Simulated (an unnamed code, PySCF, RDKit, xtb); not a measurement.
# Isomers of CdHSF, a sample narrowed down, part 2 of 2

Which of a sample of isomers of CdHSF is the most stable in the gas at 298.15 K, and what are its properties? The sample is small against all isomers, and the most stable one of this formula need not be in it. One structure proposed beforehand is put among the starts (marked given), to see whether the search confirms or beats it.

xtb, the unnamed code and PySCF; isolated molecules. Earlier steps stand in the parts before.

### 13 Electronic excitations (TD-PBE0/def2-SVPD)

An in-house driver calls PySCF's response routines at TD-PBE0/def2-SVPD; it has no typed input.

Output:

```text
coarse grid: 22296 points
cycle   1  E = -664.7060033351  dE = -1.289e+01  |g| = 2.133e+00  |ddm| = 5.643e+00
cycle   2  E = -631.5759760814  dE =  3.313e+01  |g| = 7.937e+00  |ddm| = 3.015e+01
cycle   3  E = -665.8852506143  dE = -3.431e+01  |g| = 6.439e-01  |ddm| = 2.985e+01
cycle   4  E = -665.8575361541  dE =  2.771e-02  |g| = 8.300e-01  |ddm| = 1.457e+00
cycle   5  E = -665.9806035610  dE = -1.231e-01  |g| = 5.878e-02  |ddm| = 5.637e-01
cycle   6  E = -665.9810578423  dE = -4.543e-04  |g| = 2.996e-02  |ddm| = 1.032e-01
cycle   7  E = -665.9813411463  dE = -2.833e-04  |g| = 4.615e-03  |ddm| = 4.656e-02
cycle   8  E = -665.9813459000  dE = -4.754e-06  |g| = 1.712e-03  |ddm| = 7.421e-03
final grid: 43128 points
cycle   9  E = -665.9813334615  dE = -4.871e-08  |g| = 1.670e-03  |ddm| = 3.744e-03
cycle  10  E = -665.9813333080  dE =  1.535e-07  |g| = 1.830e-03  |ddm| = 3.861e-03
cycle  11  E = -665.9813341305  dE = -8.225e-07  |g| = 3.571e-04  |ddm| = 2.127e-03
cycle  12  E = -665.9813341546  dE = -2.415e-08  |g| = 4.149e-05  |ddm| = 2.672e-04
cycle  13  E = -665.9813341550  dE = -3.490e-10  |g| = 7.136e-06  |ddm| = 4.991e-05
converged SCF energy = -665.9813341550

Static polarisability (au): isotropic 50.501, principal 40.167 41.367 69.968

Singlet excitations
state   eV       nm        f      main configurations
  1   4.3659    284.0   0.01897   H->L 0.99
  2   5.6784    218.3   0.00013   H->L+1 0.98
  3   6.0297    205.6   0.02334   H->L+2 0.61, H-1->L 0.38
  4   6.3926    193.9   0.02484   H->L+3 0.94
  5   6.4008    193.7   0.01004   H-2->L 0.96
  6   6.4495    192.2   0.01093   H-3->L 0.95
  7   6.9565    178.2   0.40001   H-1->L 0.46, H->L+2 0.28, H-1->L+1 0.14
  8   7.4438    166.6   0.14615   H-1->L+1 0.82

Triplet excitations (Tamm-Dancoff, eV): 3.9707 5.2104 5.4991
```

The roots found:

```csv
excited state,energy (eV),strength
1,4.366,0.0190
2,5.678,0.0001
3,6.030,0.0233
4,6.393,0.0248
5,6.401,0.0100
6,6.449,0.0109
7,6.957,0.4000
8,7.444,0.1462
```

### 14 The cation at the same geometry (PBE0/def2-TZVPD)

input.yaml

```yaml
basis:
  gaussian:
    orbitals: def2-TZVPD
crystal:
  periodic: [false, false, false]
  atoms:
    - {symbol: Cd, position_ang: [-0.239128, 0.074654, 0.720514]}
    - {symbol: F, position_ang: [-0.071524, 0.111377, 2.644513]}
    - {symbol: S, position_ang: [-0.466290, 0.036665, -1.592339]}
    - {symbol: H, position_ang: [0.832442, -0.282997, -1.792987]}
hamiltonian:
  xc: pbe0
total_charge: 1
magnetization:
  spin_polarized: true
  initial_magnetization: 1
```

Started as:

```sh
$ dft run input.yaml --threads 2 --pin off --max-ram 5220MiB --events-out events.jsonl --progress --plain --runs-dir runs
```

Output:

```text
Warning: RAYON_NUM_THREADS=2 ignored (pool sized by the plan → 2); use --threads N
Functional definition: PBE0
  name "PBE0"
  parameter a = 0.25
  parameter kappa = 0.804
  parameter beta = 0.06672455060314922
  exchange = (1 - a)*pbe_x(kappa = kappa, mu = beta*pi^2/3) + a*exact_x
  correlation = pbe_c(beta = beta)
983 factors; their error is unknown
mean field evaluation 1: about -18107.6700 eV, gradient 6.4e1 eV
mean field evaluation 2: about -17840.9185 eV, gradient 1.7e2 eV
mean field evaluation 4: about -18118.4129 eV, gradient 2.1e1 eV
mean field evaluation 8: about -18120.0041 eV, gradient 1.1e-1 eV
mean field evaluation 16: about -18120.1098 eV, gradient 1.1e-3 eV
mean field -18120.10981041 eV, -665.9017532811 hartree, gradient 5.0e-5 eV, S^2 0.756049; 1 other end points of the search recorded, 0 dependent functions left out
reference -18120.10984802 eV, -665.9017546631 hartree; 23, 22 occupied and 112, 113 virtual orbitals, 983 factors
Total energy: -18120.10984802 eV, -665.9017546631 hartree
```

Wall time 2.9 s (2 threads of Intel Xeon 6975P-C (Granite Rapids), shared host).

Difference from the parent: 9.98 eV.

### 15 The anion at the same geometry (PBE0/def2-TZVPD)

Changes to input.yaml since step 14:

```diff
@@ -1,4 +1 @@
-basis:
-  gaussian:
-    orbitals: def2-TZVPD
 crystal:
@@ -10,5 +7,6 @@
     - {symbol: H, position_ang: [0.832442, -0.282997, -1.792987]}
-hamiltonian:
-  xc: pbe0
-total_charge: 1
+basis:
+  gaussian:
+    orbitals: def2-TZVPD
+total_charge: -1
 magnetization:
@@ -16 +14,5 @@
   initial_magnetization: 1
+hamiltonian:
+  xc: pbe0
+scf:
+  lower_state_search: "off"
```

Started as:

```sh
$ dft run input.yaml --threads 2 --pin off --max-ram 5220MiB --events-out events.jsonl --progress --plain --runs-dir runs
```

Output, shortened:

```text
Warning: RAYON_NUM_THREADS=2 ignored (pool sized by the plan → 2); use --threads N
Functional definition: PBE0
  name "PBE0"
[...]
983 factors; their error is unknown
[...]
mean field -18130.34509198 eV, -666.2778929408 hartree, gradient 6.2e-6 eV, S^2 0.751633; 0 other end points of the search recorded, 0 dependent functions left out
reference -18130.34512292 eV, -666.2778940780 hartree; 24, 23 occupied and 111, 112 virtual orbitals, 983 factors
Total energy: -18130.34512292 eV, -666.2778940780 hartree
Checks for a lower state left out: stability, starts, cluster_reference, orbital_swaps, neighbouring_geometries, increment
```

Run time: 1.8 s. Hardware: 2 threads of Intel Xeon 6975P-C (Granite Rapids), shared host.

Parent less the species with the added electron: 0.26 eV.

### 16 The triplet at the same geometry (PBE0/def2-TZVPD)

Changes to input.yaml since step 15:

```diff
@@ -10,9 +10,6 @@
     orbitals: def2-TZVPD
-total_charge: -1
 magnetization:
   spin_polarized: true
-  initial_magnetization: 1
+  initial_magnetization: 2
 hamiltonian:
-  xc: pbe0
-scf:
-  lower_state_search: "off"
+  xc: {name: PBE0}
```

Started as:

```sh
$ dft run input.yaml --threads 2 --pin off --max-ram 5220MiB --events-out events.jsonl --progress --plain --runs-dir runs
```

Output:

```text
Warning: RAYON_NUM_THREADS=2 ignored (pool sized by the plan → 2); use --threads N
Functional definition: PBE0
  name "PBE0"
  parameter a = 0.25
  parameter kappa = 0.804
  parameter beta = 0.06672455060314922
  exchange = (1 - a)*pbe_x(kappa = kappa, mu = beta*pi^2/3) + a*exact_x
  correlation = pbe_c(beta = beta)
983 factors; their error is unknown
mean field evaluation 1: about -18121.8601 eV, gradient 3.4e1 eV
mean field evaluation 2: about -17993.2548 eV, gradient 1.7e2 eV
mean field evaluation 4: about -18124.8515 eV, gradient 1.4e1 eV
mean field evaluation 8: about -18125.7591 eV, gradient 3.3e-1 eV
mean field evaluation 16: about -18125.8681 eV, gradient 9.0e-4 eV
mean field evaluation 32: about -18125.6889 eV, gradient 1.9e0 eV
mean field -18125.86809818 eV, -666.1133664533 hartree, gradient 2.0e-5 eV, S^2 2.006502; 3 other end points of the search recorded, 0 dependent functions left out
reference -18125.86813672 eV, -666.1133678697 hartree; 24, 22 occupied and 111, 113 virtual orbitals, 983 factors
Total energy: -18125.86813672 eV, -666.1133678697 hartree
```

Run time: 3.3 s. Hardware: 2 threads of Intel Xeon 6975P-C (Granite Rapids), shared host.

It lies 4.22 eV above the singlet.

### 17 Stability of the closed-shell solution (PBE0/def2-SVP)

job.py

```python
from pyscf import gto, dft

mol = gto.Mole()
mol.atom = [
    ('Cd', (-0.239128, 0.074654, 0.720514)),
    ('F', (-0.071524, 0.111377, 2.644513)),
    ('S', (-0.466290, 0.036665, -1.592339)),
    ('H', (0.832442, -0.282997, -1.792987)),
]
mol.charge = 0
mol.basis = 'def2-svp'
mol.max_memory = 3720
mol.verbose = 3
mol.ecp = {'Cd': 'def2-svp'}
mol.build()

mf = dft.RKS(mol, xc='pbe0')
mf = mf.density_fit(auxbasis='def2-universal-jkfit')
mf.grids.level = 3
mf.max_cycle = 100
mf.kernel()
if not mf.converged:
    mf = mf.newton().run(mf.mo_coeff, mf.mo_occ)

e_final = mf.e_tot
print('E(%s) = %.9f' % ('PBE0', e_final))
mo_i, mo_e, stable_i, stable_e = mf.stability(internal=True, external=True, return_status=True)
print('stable: internal', stable_i, 'external', stable_e)
```

Started as:

```sh
$ OMP_NUM_THREADS=2 python job.py
```

Output:

```text
converged SCF energy = -665.957899695322
E(PBE0) = -665.957899695
<class 'pyscf.df.df_jk.DFRKS'> wavefunction is stable in the internal stability analysis
<class 'pyscf.df.df_jk.DFRKS'> wavefunction is stable in the real -> complex stability analysis
<class 'pyscf.df.df_jk.DFRKS'> wavefunction is stable in the RHF/RKS -> UHF/UKS stability analysis
stable: internal True external True
```

### 18 Outcome

The summary covers parts 1 to 2.

| quantity | value |
| --- | --- |
| lowest structure found | [F][Cd][SH], singlet, Cs |
| funnel | 9 starts, 4 minima at GFN2-xTB, 4 screening runs, 3 relaxed, 1 ranked |
| harmonic wavenumbers, lowest and highest (PBE0-D4/def2-SVP) | 110 and 2708 cm⁻¹ |
| rotational constants, same geometry | 9.474, 0.07021, 0.06969 cm⁻¹ |
| dipole moment (PBE0/def2-TZVPD) | 1.76 D |
| HOMO energy (PBE0/def2-TZVPD) | -7.69 eV |
| LUMO energy (PBE0/def2-TZVPD) | -1.93 eV |
| HOMO–LUMO gap (PBE0/def2-TZVPD) | 5.76 eV |
| lowest excitation (TD-PBE0/def2-SVPD) | 4.37 eV (f = 0.019) |
| strongest of the states computed, same level | 6.96 eV (f = 0.400) |
| lowest triplet excitation, same level, Tamm-Dancoff | 3.97 eV |
| vertical ionisation energy | 9.98 eV |
| vertical electron affinity | 0.26 eV |
| vertical triplet less singlet | +4.22 eV |

**Reading.** The search ends on `[F][Cd][SH]`. Only this structure reached the final ranking, so no rival was compared at the last level. Spin-orbit coupling, which matters for elements this heavy, is left out. One minimum inside the window was never screened. The structure proposed beforehand is the winner. Lowest found is not proven lowest: the search is finite, and each finalist counts with one conformer. Only 1 drawn pattern was tried, so whole families of isomers are missing, and the result ranks this sample alone.
